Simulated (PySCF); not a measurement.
**C₅H₈O₃S: a tour of settings**

Which settings matter for C₅H₈O₃S (`C[C@@H]1CC=C1S(=O)(=O)O`), and how do bad ones show?

Programs: PySCF 2.14.0, with density-fitted response routines of our own. Each step states its level of theory. These are calculated values for one molecule, in the gas phase or a continuum, unless marked as measured. Atoms are numbered from 0 throughout.

## Step 1: The starting structure

17 atoms, charge 0, multiplicity 1; geometry from: GFN2-xTB.

Bonds of the start (Å): C0–C1 1.52, C1–C2 1.56, C2–C3 1.51, C3–C4 1.33, C4–S5 1.76, S5–O6 1.42, S5–O7 1.43, S5–O8 1.62, C4–C1 1.50, C0–H9 1.09, C0–H10 1.09, C0–H11 1.09, C1–H12 1.09, C2–H13 1.09, C2–H14 1.09, C3–H15 1.07, O8–H16 0.96.

## Step 2: Excited states and response: PBE0/6-31++G**

Job settings and geometry (Å):

```
{"job": {"kind": "uv", "xc": "PBE0", "basis": "6-31++G**", "nstates": 6, "ntriplets": 2, "tda": true, "scf": {"guess": "random", "max_cycle": 80}}, "charge": 0, "multiplicity": 1}
C     -1.372513     1.174439     0.538380
C     -0.979727     0.111948    -0.470440
C     -1.359800    -1.364132    -0.139536
C      0.121735    -1.631405    -0.101011
C      0.442415    -0.371046    -0.376898
S      1.956744     0.517765    -0.523487
O      1.737708     1.698451    -1.290396
O      3.031048    -0.366420    -0.866970
O      2.195358     0.944398     1.024289
H     -2.443321     1.361457     0.497678
H     -0.844000     2.097548     0.314546
H     -1.106709     0.859876     1.544767
H     -1.264648     0.419512    -1.477327
H     -1.867180    -1.492635     0.813652
H     -1.905385    -1.892461    -0.918206
H      0.689438    -2.526158     0.072038
H      2.961839     0.470894     1.349011
```

With the program's defaults for keys left out, this is: TDA PBE0/6-31++G**, vertical, gas phase, core orbitals frozen in the response.

Command:

```sh
$ OMP_NUM_THREADS=1 python probes_run.py task.json out
```

One launch serves the whole session: the jobs run in the order shown.

The log of the run:

```text
start from random orthonormal orbitals
final grid: 144392 points
cycle   1  E = -664.1695306571  dE = -4.570e+02  |g| = 1.200e+01  |ddm| = 1.027e+05
cycle   2  E = -359.9163616922  dE =  3.043e+02  |g| = 2.144e+01  |ddm| = 6.978e+02
cycle   3  E = -677.5369783832  dE = -3.176e+02  |g| = 1.038e+01  |ddm| = 2.327e+03
cycle   4  E = -728.3175847778  dE = -5.078e+01  |g| = 1.124e+01  |ddm| = 2.401e+03
cycle   5  E = -806.4446028619  dE = -7.813e+01  |g| = 6.263e+00  |ddm| = 2.064e+03
cycle   6  E = -811.6014525297  dE = -5.157e+00  |g| = 4.750e+00  |ddm| = 6.276e+01
cycle   7  E = -817.6394003112  dE = -6.038e+00  |g| = 1.912e+00  |ddm| = 6.356e+01
cycle   8  E = -818.1941624465  dE = -5.548e-01  |g| = 1.132e+00  |ddm| = 9.885e+00
cycle   9  E = -818.3254984501  dE = -1.313e-01  |g| = 7.587e-01  |ddm| = 9.279e+00
cycle  10  E = -818.4536150449  dE = -1.281e-01  |g| = 3.958e-01  |ddm| = 4.039e+00
cycle  11  E = -818.4830757294  dE = -2.946e-02  |g| = 2.212e-01  |ddm| = 2.442e+00
cycle  12  E = -818.4921303111  dE = -9.055e-03  |g| = 1.221e-01  |ddm| = 1.615e+00
cycle  13  E = -818.4952970999  dE = -3.167e-03  |g| = 2.244e-02  |ddm| = 5.177e-01
cycle  14  E = -818.4953746015  dE = -7.750e-05  |g| = 1.135e-02  |ddm| = 8.187e-02
cycle  15  E = -818.4953988353  dE = -2.423e-05  |g| = 2.390e-03  |ddm| = 4.570e-02
cycle  16  E = -818.4953999891  dE = -1.154e-06  |g| = 7.142e-04  |ddm| = 1.787e-02
cycle  17  E = -818.4954000971  dE = -1.080e-07  |g| = 2.603e-04  |ddm| = 6.359e-03
cycle  18  E = -818.4954001125  dE = -1.549e-08  |g| = 6.746e-05  |ddm| = 2.331e-03
cycle  19  E = -818.4954001134  dE = -8.549e-10  |g| = 3.292e-05  |ddm| = 5.684e-04
cycle  20  E = -818.4954001136  dE = -2.256e-10  |g| = 1.111e-05  |ddm| = 2.445e-04
converged SCF energy = -818.4954001136

Static polarisability (au): isotropic 83.378, principal 68.109 85.126 96.899

Singlet excitations
state   eV       nm        f      main configurations
  1   6.2620    198.0   0.02560   H-1->L 0.65, H->L 0.20, H-2->L 0.12
  2   6.6226    187.2   0.00874   H-2->L 0.71, H-1->L 0.15, H-3->L 0.09
  3   6.7766    183.0   0.16863   H->L 0.46, H-3->L 0.26, H-1->L 0.11
  4   6.8876    180.0   0.05893   H-3->L 0.48, H->L 0.16, H-4->L 0.13
  5   6.9436    178.6   0.05089   H->L+1 0.85
  6   7.1690    172.9   0.00252   H-4->L 0.76, H-3->L 0.13

Triplet excitations (Tamm-Dancoff, eV): 3.9712 5.9221
```

Wall time 62 s (1 thread of Arm Neoverse V1, shared host); peak memory 0.86 GiB.

Despite a poor start guess, the SCF converged in 20 cycles.

The orbitals next to the gap, with their largest atomic shares:

```
orbital     eV                        atoms
 HOMO−3  -9.55    C1 18 %, C2 17 %, O6 12 %
 HOMO−2  -9.10     O7 48 %, O6 29 %, S5 5 %
 HOMO−1  -8.99    O7 24 %, O6 14 %, C4 14 %
   HOMO  -8.13     C4 34 %, C3 34 %, O8 5 %
   LUMO  -1.18    C3 42 %, C4 27 %, S5 10 %
 LUMO+1  -0.22  H16 29 %, H15 12 %, H13 9 %
 LUMO+2   0.07   H16 21 %, H14 16 %, C2 9 %
```

With each of the 6 states as a Gaussian band of 0.4 eV half-width at 1/e, the curve within the window shown has maxima at 182 nm (ε 11,000) L/(mol cm). Beyond the last state computed it falls off for lack of states. The curve at chosen wavelengths:

| nm | ε (L/mol/cm) |
| --- | --- |
| 166 | 1059 |
| 168 | 1939 |
| 170 | 3216 |
| 172 | 4858 |
| 174 | 6723 |
| 176 | 8568 |
| 178 | 10111 |
| 181 | 11347 |
| 183 | 11303 |
| 185 | 10623 |
| 187 | 9479 |
| 189 | 8086 |
| 191 | 6644 |
| 193 | 5305 |
| 195 | 4151 |
| 197 | 3210 |
| 199 | 2470 |
| 201 | 1898 |
| 203 | 1457 |
| 206 | 972 |
| 208 | 734 |
| 210 | 546 |
| 212 | 399 |
| 214 | 286 |
| 216 | 201 |
| 218 | 138 |

Leading natural transition orbitals of singlet state 3: the hole lies on C3, C4 about 20 % each; H12 11 %; O8 9 %; the particle on C3, C4 about 25 % each; S5 10 %; H15 10 %.

Leading natural transition orbitals of singlet state 1: the hole lies on O7 25 %; C4 18 %; C1 12 %; the particle on C3, C4 about 30 % each; H15 10 %; S5 9 %.

Ground-state properties from the same run:

```
           property  computed
  dipole moment (D)      4.56
polarisability (Å³)     12.36
 HOMO–LUMO gap (eV)      6.95
      −ε(HOMO) (eV)      8.13
```

The fields below are evaluated on a grid from the run's orbitals.

Frontier orbitals at PBE0/6-31++G**, with the share of their density that lies nearest to each atom:

```
orbital  energy (eV)                                   lies on
   HOMO        -8.13                    C3, C4 about 32 % each
   LUMO        -1.18  C3, C4 about 29 % each; H15 10 %; S5 9 %
```

ELF in a plane through or near 5 of the atoms.

Ten even steps from ' ' (0.00) to '@' (1.00):
```
                                                        
                                                        
                                                        
                          ..--::                        
                        ::%%@@%%==..::==++::            
                        --@@@@@@##++%%@@@@%%::          
            ..::..      ..##@@@@++++@@@@@@@@--          
          ::==++==::      ..====@@--%%@@@@%%::          
          ..==**##++..      ::**####==::..              
            ..++##++----==++====++==..                  
            ..::====++++****++::++**++--..              
      ::==++++==--::::==##%%**::==::==##++..            
      ..--**##**--    ..**++::##%%----**==..            
        ..--==++::    ::**##::**##++====::..            
            ....      ++@@@@@@**::..::::..              
                    ::%%@@@@@@==                        
                      --##%%**..                        
                                                        
                                                        
                                                        
```
The map spans 11.2 Å across and 10.3 Å up, centred on the molecule. Atoms in the plane (x, y in Å): C0 (1.1, 1.5), C2 (1.6, -1.1), C3 (0.2, -1.6), H9 (2.2, 1.8), H15 (-0.2, -2.6).

log10 of the density (e/Å³) in the same plane.

Ten even steps from ' ' (-4.0) to '@' (1.5):
```
                                                        
                                                        
                          ............                  
                      ..::::--------::::::..            
              ........::--==++++++======--::..          
        ..::::------::--==++**##********++==::..        
      ..::--========----==++**##########**==--..        
    ..::--==++****++++====++**##@@@@##**++==--..        
    ..::--==**######**++++++**######**++==--::..        
    ..----==**######****************++++==--::          
    ::--==++++**********####**********++==--::..        
  ..::--==++************######**########++==--::..      
    ::--==++****++++++++**##@@##########++==--::..      
    ..::--==++++======++**##%%##********++==--..        
      ..::----------==++**####**++++++====--::..        
        ......::..::--==++****++==------::::..          
                  ..::--======--::::......              
                    ....::::::....                      
                          ..                            
                                                        
```
The map spans 11.2 Å across and 10.3 Å up, centred on the molecule. Atoms in the plane (x, y in Å): C0 (1.1, 1.5), C2 (1.6, -1.1), C3 (0.2, -1.6), H9 (2.2, 1.8), H15 (-0.2, -2.6).

On the surface of density 0.002 e/bohr³ the electrostatic potential runs from -1.51 V near O6 to 2.68 V near H16.

## Step 3: NMR shieldings: CAM-B3LYP/6-31G

Settings changed since step 2:

```diff
@@ -1,2 +1,2 @@
-{"job": {"kind": "uv", "xc": "PBE0", "basis": "6-31++G**", "nstates": 6, "ntriplets": 2, "tda": true, "scf": {"guess": "random", "max_cycle": 80}}, "charge": 0, "multiplicity": 1}
+{"job": {"kind": "nmr", "xc": "CAM-B3LYP", "basis": "6-31G", "pop": false, "scf": {"level_shift": 0.2}}, "charge": 0, "multiplicity": 1}
 C     -1.372513     1.174439     0.538380
```

Method: GIAO CAM-B3LYP/6-31G NMR shielding, non-relativistic, gas phase.

The log of the run:

```text
final grid: 144392 points
cycle   1  E = -818.1095149146  dE =  3.009e+00  |g| = 1.255e+00  |ddm| = 4.285e+00
cycle   2  E = -818.2489777538  dE = -1.395e-01  |g| = 1.157e+00  |ddm| = 3.019e+00
cycle   3  E = -818.4903337015  dE = -2.414e-01  |g| = 1.934e-01  |ddm| = 9.812e-01
cycle   4  E = -818.4984958552  dE = -8.162e-03  |g| = 5.505e-02  |ddm| = 2.553e-01
cycle   5  E = -818.4991446481  dE = -6.488e-04  |g| = 1.421e-02  |ddm| = 7.261e-02
cycle   6  E = -818.4991966606  dE = -5.201e-05  |g| = 4.641e-03  |ddm| = 2.266e-02
cycle   7  E = -818.4992033146  dE = -6.654e-06  |g| = 1.936e-03  |ddm| = 8.454e-03
cycle   8  E = -818.4992045354  dE = -1.221e-06  |g| = 5.118e-04  |ddm| = 3.388e-03
cycle   9  E = -818.4992046740  dE = -1.385e-07  |g| = 3.434e-04  |ddm| = 1.439e-03
cycle  10  E = -818.4992047124  dE = -3.842e-08  |g| = 8.447e-05  |ddm| = 5.706e-04
cycle  11  E = -818.4992047171  dE = -4.744e-09  |g| = 3.585e-05  |ddm| = 2.302e-04
cycle  12  E = -818.4992047181  dE = -1.022e-09  |g| = 1.060e-05  |ddm| = 1.048e-04
cycle  13  E = -818.4992047183  dE = -1.442e-10  |g| = 4.292e-06  |ddm| = 3.855e-05
level shift removed, Fock matrix diagonalised once more
converged SCF energy = -818.4992047183

GIAO shielding tensors (ppm)
atom      isotropic    diamagn.    paramagn.     s11        s22        s33       span
  0 C      181.942     246.058     -64.115    169.559    178.349    197.919     28.360
  1 C      157.760     244.849     -87.089    143.288    156.158    173.835     30.547
  2 C      167.302     254.428     -87.126    148.927    172.956    180.023     31.096
  3 C       59.954     260.176    -200.222    -32.781     46.055    166.589    199.369
  4 C       50.522     270.925    -220.404    -31.177     65.748    116.994    148.171
  5 S      280.036    1048.100    -768.064    121.432    250.277    468.400    346.968
  6 O      134.698     398.171    -263.473     88.937    109.061    206.097    117.160
  7 O      133.246     396.287    -263.041     73.915    121.653    204.170    130.255
  8 O      124.845     400.968    -276.123     25.840     41.988    306.707    280.867
  9 H       31.712      29.701       2.012     27.503     28.850     38.784     11.281
 10 H       31.091      29.211       1.881     26.082     30.694     36.498     10.417
 11 H       31.942      30.375       1.567     28.888     30.403     36.536      7.648
 12 H       29.658      30.828      -1.169     26.985     27.977     34.012      7.027
 13 H       30.930      31.420      -0.491     27.163     29.758     35.869      8.706
 14 H       30.429      30.903      -0.474     26.868     27.896     36.523      9.656
 15 H       26.235      30.590      -4.356     24.914     25.274     28.516      3.602
 16 H       29.766      31.706      -1.940     24.034     25.860     39.402     15.368
```

Run time: 28 s. Hardware: 1 thread of Arm Neoverse V1, shared host; peak memory 0.71 GiB.

Shifts follow as δ = σ(reference) − σ, with reference shieldings (ppm) from runs at the same level and on the same kind of geometry: 1H TMS 33.13, 13C TMS 200.3, 17O H2O 322.8. The references are single molecules in the gas phase, so shifts against H2O, NH3, PH3, H3PO4 or CFCl3 are not on the usual liquid scales and can be off by tens of ppm. Atoms listed in one row are averaged.

```
       atoms                        environment  σ (ppm)  δ (ppm)
          C4    fully substituted alkene carbon     50.5    149.8
          C3                          alkene CH     60.0    140.3
          C1                     allylic sp3 CH    157.8     42.5
          C2                    allylic sp3 CH2    167.3     33.0
          C0                      methyl carbon    181.9     18.3
         H15           hydrogen on an alkene CH    26.23     6.89
         H12      hydrogen on an allylic sp3 CH    29.66     3.47
         H16  hydrogen on an oxygen bonded to S    29.77     3.36
         H14     hydrogen on an allylic sp3 CH2    30.43     2.70
         H13     hydrogen on an allylic sp3 CH2    30.93     2.20
H9, H10, H11        hydrogen on a methyl carbon    31.58     1.55
          S5                    sulfonyl sulfur      280        –
          O8              oxygen bonded to S, H    124.8    197.9
          O7                         S=O oxygen    133.2    189.5
          O6                         S=O oxygen    134.7    188.1
```

Ring of atoms C1, C2, C3, C4: NICS(0) -2.3, NICS(1) -2.7, NICS(1)zz 0.8 ppm (means of both faces). The ring holds saturated atoms, so no π current runs round it: these values come from its σ bonds, any local π bonds and neighbouring rings, and say nothing of aromaticity.

(Continued in part 2 of 2.)
